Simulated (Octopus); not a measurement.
# SnHCl3O (SMILES [OH][Sn]([Cl])([Cl])[Cl]), step by step

We compute energy and gradient (singlet SnHCl3O, PBE), then energy and gradient (singlet SnHCl3O, PBE), then energy and forces (singlet SnHCl3O, PBE), then energy and forces (singlet SnHCl3O, PBE) of Cl3HOSn. The setting varied is the grid spacing. 

Program for the calculation: Octopus 16.4.

6 further runs of the same task are left out: 6 set aside as unsound or not needed.

### 1 The structure to begin with

SnHCl3O has 6 atoms, charge 0, and is taken as a singlet. SMILES: `[OH][Sn]([Cl])([Cl])[Cl]`. The shape is that of a PBE0-D4/def2-TZVP optimisation.

Bond lengths: O1–Sn2 1.932 Å, Sn2–Cl3 2.281 Å, Sn2–Cl4 2.296 Å, Sn2–Cl5 2.296 Å, O1–H6 0.962 Å. Angles: O1–Sn2–Cl3 106.3°, O1–Sn2–Cl4 110.7°, O1–Sn2–Cl5 110.6°, Cl3–Sn2–Cl4 110.5°, Cl3–Sn2–Cl5 110.6°, Cl4–Sn2–Cl5 108.2°, Sn2–O1–H6 113.2°.

### 2 Energy and forces at PBE (scalar, in the pseudopotentials, sg15 potentials, box margin 5 angstrom, extra states 0, grid spacing 0.195 angstrom, mix field default) (run 1)

Run with:

```console
$ OMP_NUM_THREADS=1 octopus > gs.log
```

The program printed:

```text
Version                : 16.4
************************** Calculation Mode **************************
Input: [CalculationMode = gs]
Input: [SpinComponents = unpolarized]
******************************* Space ********************************
Octopus will run in 3 dimension(s).
Octopus will treat the system as periodic in 0 dimension(s).
Input: [AllElectronType = no]
Input: [PseudopotentialSet = sg15]
Reading Coordinates from Coordinates block
****************************** Species *******************************
  Species 'O'
    type             : pseudopotential
    file format      : UPF2
    valence charge   : 6.0
    atomic number    :   8
    form on file     : kleinman-bylander
    lmax             : 1
    llocal           : -1
    projectors per l : 2
    total projectors : 4
    application form : kleinman-bylander
    orbitals         :  0
    bound orbitals   :  0
  Species 'Sn'
    type             : pseudopotential
    file format      : UPF2
    valence charge   : 14.0
    atomic number    :  50
    form on file     : kleinman-bylander
    lmax             : 2
    llocal           : -1
    projectors per l : 2
    total projectors : 6
    application form : kleinman-bylander
    orbitals         :  0
    bound orbitals   :  0
  Species 'Cl'
    type             : pseudopotential
    file format      : UPF2
    valence charge   : 7.0
    atomic number    :  17
    form on file     : kleinman-bylander
    lmax             : 1
    llocal           : -1
    projectors per l : 2
    total projectors : 4
    application form : kleinman-bylander
    orbitals         :  0
    bound orbitals   :  0
  Species 'H'
    type             : pseudopotential
    file format      : UPF2
    valence charge   : 1.0
    atomic number    :   1
    form on file     : kleinman-bylander
    lmax             : 0
    llocal           : -1
    projectors per l : 2
    total projectors : 2
    application form : kleinman-bylander
    orbitals         :  0
    bound orbitals   :  0
***************************** Symmetries *****************************
Symmetry elements :
Symmetry group    : C1
Input: [CurvMethod = curv_affine]
Input: [DerivativesStencil = stencil_star]
Input: [SmearingFunction = semiconducting]
Input: [SymmetrizeDensity = no]
******************************* States *******************************
Total electronic charge  =       42.000
Number of states         =       21
States block-size        =        4
************************** Parallelization ***************************
Info: Octopus will run in *serial*
******************************** Grid ********************************
Simulation Box:
  Type = minimum
  Radius  [A] =   5.000
Main mesh:
  Spacing [A] = ( 0.195, 0.195, 0.195)    volume/point [A^3] =      0.00741
  # inner mesh =     159082
  # total mesh =     215146
  Grid Cutoff [eV] =   988.902370    Grid Cutoff [Ry] =    72.682990
Input: [StatesPack = yes]
Input: [StatesOrthogonalization = cholesky_serial]
Info: the XCFunctional has been selected to match the pseudopotentials
      used in the calculation.
**************************** Theory Level ****************************
Input: [TheoryLevel = kohn_sham]
Exchange-correlation:
  Exchange
    Perdew, Burke & Ernzerhof (GGA)
  Correlation
    Perdew, Burke & Ernzerhof (GGA)
****************************** Hartree *******************************
Input: [DressedOrbitals = no]
The chosen Poisson solver is 'interpolating scaling functions'
Input: [FilterPotentials = filter_TS]
Info: Pseudopotential for O
  Radii for localized parts:
    local part     =  1.1 A
    non-local part =  1.1 A
    orbitals       =  0.0 A
Info: Pseudopotential for Sn
  Radii for localized parts:
    local part     =  1.5 A
    non-local part =  1.6 A
    orbitals       =  0.0 A
Info: Pseudopotential for Cl
  Radii for localized parts:
    local part     =  1.3 A
    non-local part =  1.8 A
    orbitals       =  0.0 A
Info: Pseudopotential for H
  Radii for localized parts:
    local part     =  1.1 A
    non-local part =  0.8 A
    orbitals       =  0.0 A
Input: [RelativisticCorrection = non_relativistic]
Input: [DFTULevel = dft_u_none]
Input: [MagneticConstrain = 0]
****************** Approximate memory requirements *******************
Mesh
  global  :       1.6 MiB
  local   :       6.6 MiB
  total   :       8.2 MiB
States
  real    :      34.5 MiB (par_kpoints + par_states + par_domains)
  complex :      68.9 MiB (par_kpoints + par_states + par_domains)
Info: Generating external potential
      done.
Input: [InteractionTiming = timing_exact]
Info: Octopus initialization completed.
Info: Starting calculation mode.
Info: Allocating ground state wave-functions
      Block       1 contains       4 states:       1 -       4
      Block       2 contains       4 states:       5 -       8
      Block       3 contains       4 states:       9 -      12
      Block       4 contains       4 states:      13 -      16
      Block       5 contains       4 states:      17 -      20
      Block       6 contains       1 states:      21 -      21
Info: Ground-state allocation done.
Info: Could not find 'restart/gs' directory for restart.
Info: No restart information will be read.
** Warning:
**   Unable to read wavefunctions.
**   Starting from scratch!
**************************** Eigensolver *****************************
Input: [Eigensolver = cg]
Input: [Preconditioner = pre_filter]
Input: [PreconditionerFilterFactor = 0.5000]
Input: [SubspaceDiagonalization = standard]
Input: [MixField = potential] (what to mix during SCF cycles)
Input: [MixingScheme = broyden]
Info: Mixing uses    4 steps and restarts after   20 steps.
Input: [LCAOStart = lcao_states]
Input: [LCAOScaleFactor = 1.000]
Input: [LCAOMaximumOrbitalRadius = 10.58 A]
** Warning:
**   The are no atomic orbitals available, cannot do LCAO.
Info: Unnormalized total charge =     41.917026
Info: Renormalized total charge =     42.000000
Info: Setting up Hamiltonian.
Orthogonalizing wavefunctions.
Info: Ground-state restart information will be written to 'restart/gs'.
Info: SCF using real wavefunctions.
Info: Starting SCF iteration.
*********************** SCF CYCLE ITER #    1 ************************
 etot  =  3.79618006E+03 abs_ev   =  3.18E+04 rel_ev   =  1.34E+01
 ediff =        1.40E+02 abs_dens =  7.08E+01 rel_dens =  1.68E+00
Converged eigenvectors: 0
#  State  Eigenvalue [eV]  Occupation    Error
      1        3.338431    2.000000   ( 1.6E+00)
      2       50.446789    2.000000   ( 3.0E+00)
      3       54.218703    2.000000   ( 3.1E+00)
      4       54.659010    2.000000   ( 3.2E+00)
      5       55.772013    2.000000   ( 3.2E+00)
      6       56.463479    2.000000   ( 3.1E+00)
      7       57.299904    2.000000   ( 3.1E+00)
      8       58.173948    2.000000   ( 3.1E+00)
  [output of 4 eigenvalues skipped: maximum error = 3.2E+00]
     13       59.976439    2.000000   ( 3.2E+00)
     14       60.226128    2.000000   ( 3.1E+00)
     15       60.846027    2.000000   ( 3.1E+00)
     16       61.984863    2.000000   ( 3.1E+00)
     17       62.270106    2.000000   ( 3.1E+00)
     18       62.699103    2.000000   ( 3.1E+00)
     19       63.142959    2.000000   ( 3.1E+00)
     20       63.781476    2.000000   ( 3.1E+00)
     21       64.658922    2.000000   ( 3.1E+00)
                                                                     ^
*********************** SCF CYCLE ITER #    2 ************************
 etot  = -6.92511276E+03 abs_ev   =  5.19E+03 rel_ev   =  1.84E+00
 ediff =        3.94E+02 abs_dens =  7.48E+01 rel_dens =  1.78E+00
Converged eigenvectors: 0
#  State  Eigenvalue [eV]  Occupation    Error
      1      -99.362344    2.000000   ( 4.1E-01)
      2      -98.697802    2.000000   ( 5.3E-01)
      3      -98.506271    2.000000   ( 5.5E-01)
      4      -98.405939    2.000000   ( 5.8E-01)
      5      -98.147495    2.000000   ( 6.0E-01)
      6      -83.095077    2.000000   ( 4.9E-01)
      7      -72.059517    2.000000   ( 6.2E-01)
      8      -66.350501    2.000000   ( 6.1E-01)
  [output of 4 eigenvalues skipped: maximum error = 6.9E-01]
     13      -58.267264    2.000000   ( 6.2E-01)
     14      -54.864319    2.000000   ( 6.5E-01)
     15      -53.567682    2.000000   ( 6.7E-01)
     16      -52.756548    2.000000   ( 6.5E-01)
     17      -46.022365    2.000000   ( 6.2E-01)
     18      -45.868012    2.000000   ( 6.0E-01)
     19      -44.980881    2.000000   ( 6.3E-01)
     20      -44.321005    2.000000   ( 5.9E-01)
     21      -42.211835    2.000000   ( 6.2E-01)
                                                                     ^
[eigenvalue tables of the cycles between left out]
*********************** SCF CYCLE ITER #    3 ************************
 etot  = -5.43451768E+03 abs_ev   =  7.28E+02 rel_ev   =  3.48E-01
 ediff =        5.48E+01 abs_dens =  1.15E+01 rel_dens =  2.73E-01
*********************** SCF CYCLE ITER #    4 ************************
 etot  = -4.75855421E+03 abs_ev   =  3.78E+02 rel_ev   =  2.20E-01
 ediff =        2.48E+01 abs_dens =  5.20E+00 rel_dens =  1.24E-01
*********************** SCF CYCLE ITER #    5 ************************
 etot  = -4.66228111E+03 abs_ev   =  8.40E+01 rel_ev   =  5.15E-02
 ediff =        3.54E+00 abs_dens =  8.11E-01 rel_dens =  1.93E-02
*********************** SCF CYCLE ITER #    6 ************************
 etot  = -4.34109991E+03 abs_ev   =  2.52E+02 rel_ev   =  1.83E-01
 ediff =        1.18E+01 abs_dens =  1.73E+00 rel_dens =  4.11E-02
*********************** SCF CYCLE ITER #    7 ************************
 etot  = -3.33070412E+03 abs_ev   =  7.25E+02 rel_ev   =  1.11E+00
 ediff =        3.71E+01 abs_dens =  5.59E+00 rel_dens =  1.33E-01
*********************** SCF CYCLE ITER #    8 ************************
 etot  = -3.29020374E+03 abs_ev   =  1.51E+01 rel_ev   =  2.25E-02
 ediff =        1.49E+00 abs_dens =  1.16E+00 rel_dens =  2.77E-02
*********************** SCF CYCLE ITER #    9 ************************
 etot  = -3.36579667E+03 abs_ev   =  5.33E+01 rel_ev   =  7.38E-02
 ediff =        2.78E+00 abs_dens =  1.65E+00 rel_dens =  3.93E-02
*********************** SCF CYCLE ITER #   10 ************************
 etot  = -3.26144353E+03 abs_ev   =  7.15E+01 rel_ev   =  1.10E-01
 ediff =        3.83E+00 abs_dens =  5.66E-01 rel_dens =  1.35E-02
*********************** SCF CYCLE ITER #   11 ************************
 etot  = -3.31078929E+03 abs_ev   =  2.76E+01 rel_ev   =  4.07E-02
 ediff =        1.81E+00 abs_dens =  3.75E-01 rel_dens =  8.93E-03
*********************** SCF CYCLE ITER #   12 ************************
 etot  = -3.31584493E+03 abs_ev   =  5.17E-01 rel_ev   =  7.63E-04
 ediff =        1.86E-01 abs_dens =  1.08E-01 rel_dens =  2.58E-03
*********************** SCF CYCLE ITER #   13 ************************
 etot  = -3.33092719E+03 abs_ev   =  6.08E+00 rel_ev   =  8.89E-03
 ediff =        5.54E-01 abs_dens =  1.98E-01 rel_dens =  4.72E-03
*********************** SCF CYCLE ITER #   14 ************************
 etot  = -3.33052552E+03 abs_ev   =  3.06E-01 rel_ev   =  4.48E-04
 ediff =        1.48E-02 abs_dens =  2.68E-02 rel_dens =  6.39E-04
*********************** SCF CYCLE ITER #   15 ************************
 etot  = -3.32998140E+03 abs_ev   =  8.88E-02 rel_ev   =  1.30E-04
 ediff =        2.00E-02 abs_dens =  2.98E-02 rel_dens =  7.09E-04
*********************** SCF CYCLE ITER #   16 ************************
 etot  = -3.33021387E+03 abs_ev   =  3.42E-01 rel_ev   =  5.00E-04
 ediff =        8.54E-03 abs_dens =  5.08E-03 rel_dens =  1.21E-04
*********************** SCF CYCLE ITER #   17 ************************
 etot  = -3.33021383E+03 abs_ev   =  2.09E-02 rel_ev   =  3.05E-05
 ediff =        1.46E-06 abs_dens =  2.56E-03 rel_dens =  6.10E-05
*********************** SCF CYCLE ITER #   18 ************************
 etot  = -3.33007008E+03 abs_ev   =  1.33E-01 rel_ev   =  1.95E-04
 ediff =        5.28E-03 abs_dens =  2.35E-03 rel_dens =  5.59E-05
*********************** SCF CYCLE ITER #   19 ************************
 etot  = -3.33006617E+03 abs_ev   =  9.53E-03 rel_ev   =  1.39E-05
 ediff =        1.44E-04 abs_dens =  9.17E-04 rel_dens =  2.18E-05
*********************** SCF CYCLE ITER #   20 ************************
 etot  = -3.33005390E+03 abs_ev   =  6.37E-03 rel_ev   =  9.31E-06
 ediff =        4.51E-04 abs_dens =  4.81E-04 rel_dens =  1.14E-05
*********************** SCF CYCLE ITER #   21 ************************
 etot  = -3.33005716E+03 abs_ev   =  1.52E-03 rel_ev   =  2.22E-06
 ediff =        1.20E-04 abs_dens =  2.75E-04 rel_dens =  6.54E-06
*********************** SCF CYCLE ITER #   22 ************************
 etot  = -3.33005748E+03 abs_ev   =  6.29E-04 rel_ev   =  9.19E-07
 ediff =        1.19E-05 abs_dens =  4.78E-05 rel_dens =  1.14E-06
*********************** SCF CYCLE ITER #   23 ************************
 etot  = -3.33005605E+03 abs_ev   =  1.76E-03 rel_ev   =  2.57E-06
 ediff =        5.29E-05 abs_dens =  3.90E-05 rel_dens =  9.28E-07
Converged eigenvectors: 0
#  State  Eigenvalue [eV]  Occupation    Error
      1      -28.396198    2.000000   ( 2.9E-07)
      2      -28.128556    2.000000   ( 1.2E-06)
      3      -28.110562    2.000000   ( 1.7E-06)
      4      -27.928412    2.000000   ( 1.0E-06)
      5      -27.904591    2.000000   ( 1.3E-06)
      6      -24.777748    2.000000   ( 9.8E-07)
      7      -21.224162    2.000000   ( 1.1E-06)
      8      -20.669644    2.000000   ( 3.6E-06)
  [output of 4 eigenvalues skipped: maximum error = 1.9E-06]
     13      -10.264914    2.000000   ( 7.2E-07)
     14       -9.382229    2.000000   ( 1.4E-06)
     15       -8.575577    2.000000   ( 1.1E-06)
     16       -8.561755    2.000000   ( 1.8E-06)
     17       -8.446096    2.000000   ( 6.5E-07)
     18       -8.428945    2.000000   ( 2.4E-06)
     19       -8.315739    2.000000   ( 6.3E-07)
     20       -8.189431    2.000000   ( 1.4E-06)
     21       -8.109018    2.000000   ( 1.6E-06)
                                                                     ^
*********************** SCF CYCLE ITER #   24 ************************
 etot  = -3.33005551E+03 abs_ev   =  7.60E-04 rel_ev   =  1.11E-06
 ediff =        1.96E-05 abs_dens =  1.55E-05 rel_dens =  3.68E-07
Converged eigenvectors: 0
#  State  Eigenvalue [eV]  Occupation    Error
      1      -28.396185    2.000000   ( 1.6E-07)
      2      -28.128538    2.000000   ( 5.6E-07)
      3      -28.110544    2.000000   ( 3.9E-07)
      4      -27.928395    2.000000   ( 5.3E-07)
      5      -27.904574    2.000000   ( 3.0E-07)
      6      -24.777754    2.000000   ( 7.7E-07)
      7      -21.224135    2.000000   ( 3.8E-07)
      8      -20.669618    2.000000   ( 1.1E-06)
  [output of 4 eigenvalues skipped: maximum error = 1.3E-06]
     13      -10.264892    2.000000   ( 5.8E-07)
     14       -9.382220    2.000000   ( 7.3E-07)
     15       -8.575552    2.000000   ( 7.4E-07)
     16       -8.561729    2.000000   ( 3.8E-07)
     17       -8.446078    2.000000   ( 2.4E-07)
     18       -8.428927    2.000000   ( 1.2E-06)
     19       -8.315715    2.000000   ( 2.9E-07)
     20       -8.189405    2.000000   ( 4.9E-07)
     21       -8.109012    2.000000   ( 1.2E-06)
                                                                     ^
Info: SCF converged in   24 iterations
** Warning:
**   Some of the states are not fully converged!
Info: Number of matrix-vector products:       7507
Octopus emitted 3 warnings.
```

Wall time 91 s (1 thread of Intel Xeon Platinum 8375C at 2.90GHz (Ice Lake), shared host); peak memory 0.17 GiB.

(Continued in part 2 of 4.)
